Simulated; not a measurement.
# SnH2S2F2 (SMILES [F][Sn]([F])([SH])[SH]): PBE0/def2-SVP (core potential)

Aim: the vertical ionisation energy of SnH2S2F2 at PBE0/def2-SVP (core potential), from 2 runs. 

The results are computed with an electronic-structure code.

45 further runs of the same task are left out: 45 set aside as unsound or not needed. Runs told in other sessions of the task aren't counted.

## (1) The system as given

SnH2S2F2: 7 atoms, total charge 0, spin state singlet. As SMILES, `[F][Sn]([F])([SH])[SH]`. The shape is that of a PBE0-D4/def2-TZVP optimisation. This is one conformer, not always the lowest.

Bond lengths: F1–Sn2 1.902 Å, Sn2–F3 1.906 Å, Sn2–S4 2.359 Å, Sn2–S5 2.362 Å, S4–H6 1.346 Å, S5–H7 1.346 Å. Angles: F1–Sn2–F3 102.6°, F1–Sn2–S4 105.1°, F1–Sn2–S5 112.8°, F3–Sn2–S4 113.0°, F3–Sn2–S5 105.0°, S4–Sn2–S5 117.6°, Sn2–S4–H6 91.6°, Sn2–S5–H7 90.4°.

## (2) A single-point energy at PBE0/def2-SVP (core potential)

in.yaml

```yaml
crystal:
  periodic: [false, false, false]
  atoms:
    - {symbol: F, position_ang: [0.246200, -2.260000, 0.562200]}
    - {symbol: Sn, position_ang: [0.078900, -0.394700, 0.232400]}
    - {symbol: F, position_ang: [1.629500, 0.318000, 1.082100]}
    - {symbol: S, position_ang: [-1.928000, 0.238900, 1.297200]}
    - {symbol: S, position_ang: [0.326700, 0.156800, -2.051400]}
    - {symbol: H, position_ang: [-1.920300, 1.436500, 0.683700]}
    - {symbol: H, position_ang: [1.628300, 0.436500, -1.851900]}
basis:
  gaussian:
    orbitals: def2-SVP
hamiltonian:
  xc: {name: PBE0}
accuracy: high
output: {orbitals: {seedname: orbitals}}
```

On the command line:

```
$ dft run in.yaml --threads 1 --pin off --max-ram 2610MiB --events-out events.jsonl --progress --plain --runs-dir runs
```

What it wrote:

```text
Warning: RAYON_NUM_THREADS=1 ignored (pool sized by the plan → 1); use --threads N
Functional definition: PBE0
  name "PBE0"
  parameter a = 0.25
  parameter kappa = 0.804
  parameter beta = 0.06672455060314922
  exchange = (1 - a)*pbe_x(kappa = kappa, mu = beta*pi^2/3) + a*exact_x
  correlation = pbe_c(beta = beta)
2157 factors; integrals over basis functions are off by at most 1.4e-8 eV
mean field evaluation 1: about -32943.3541 eV, gradient 4.9e1 eV
mean field evaluation 2: about -32933.8960 eV, gradient 9.2e1 eV
mean field evaluation 4: about -32947.4669 eV, gradient 2.7e0 eV
mean field evaluation 8: about -32947.6394 eV, gradient 2.7e-1 eV
mean field evaluation 16: about -32947.6396 eV, gradient 1.0e-4 eV
mean field -32947.63962517 eV, -1210.8034235128 hartree, gradient 2.1e-8 eV, S^2 0.000000; 0 other end points of the search recorded, 0 dependent functions left out
reference -32947.63962803 eV, -1210.8034236180 hartree; 37, 37 occupied and 63, 63 virtual orbitals, 2157 factors
Total energy: -32947.63962803 eV, -1210.8034236180 hartree
```

Wall time 12 s (1 thread of Arm Neoverse V2, shared host); peak memory 0.4 GiB.

## (3) The doublet cation, same level

in.yaml: that of step 2 with these lines changed.

```diff
@@ -13,2 +13,6 @@
     orbitals: def2-SVP
+total_charge: 1
+magnetization:
+  spin_polarized: true
+  initial_magnetization: 1
 hamiltonian:
```

On the command line:

```
$ dft run in.yaml --threads 1 --pin off --max-ram 2610MiB --events-out events.jsonl --progress --plain --runs-dir runs
```

What it wrote:

```text
Warning: RAYON_NUM_THREADS=1 ignored (pool sized by the plan → 1); use --threads N
[... 7 set-up lines as earlier in the session ...]
2157 factors; integrals over basis functions are off by at most 1.4e-8 eV
mean field evaluation 1: about -32925.7466 eV, gradient 5.6e1 eV
mean field evaluation 2: about -32711.5651 eV, gradient 2.1e2 eV
mean field evaluation 4: about -32935.3059 eV, gradient 1.5e1 eV
mean field evaluation 8: about -32936.9514 eV, gradient 2.8e0 eV
mean field evaluation 16: about -32937.1704 eV, gradient 7.3e-2 eV
mean field evaluation 32: about -32937.1705 eV, gradient 2.6e-6 eV
mean field evaluation 64: about -32937.2065 eV, gradient 3.0e-3 eV
mean field -32937.20648550 eV, -1210.4200127017 hartree, gradient 1.3e-8 eV, S^2 0.757834; 7 other end points of the search recorded, 0 dependent functions left out
reference -32937.20648841 eV, -1210.4200128086 hartree; 37, 36 occupied and 63, 64 virtual orbitals, 2157 factors
Total energy: -32937.20648841 eV, -1210.4200128086 hartree
```

Run time: 58 s. Hardware: 1 thread of Arm Neoverse V2, shared host; peak memory 0.61 GiB.

## (4) Results

Level: PBE0/def2-SVP (core potential).

| quantity | value |
| --- | --- |
| singlet SnH2S2F2: total energy | -1210.80342 Eh |
| singlet SnH2S2F2: HOMO energy | -8.38 eV |
| singlet SnH2S2F2: LUMO energy | -2.29 eV |
| singlet SnH2S2F2: HOMO–LUMO gap | 6.09 eV |
| doublet cation: total energy | -1210.42001 Eh |
| doublet cation: HOMO energy (highest over α and β) | -13.51 eV |
| doublet cation: LUMO energy (lowest over α and β) | -12.46 eV |
| doublet cation: ⟨S²⟩ | 0.758 |
| vertical ionisation energy (to the doublet cation) | 10.433 eV |

In words: Removing an electron at fixed nuclei costs 10.43 eV (1007 kJ/mol). −ε(HOMO) before ionisation, 8.38 eV, is 2.05 eV below this ionisation energy.
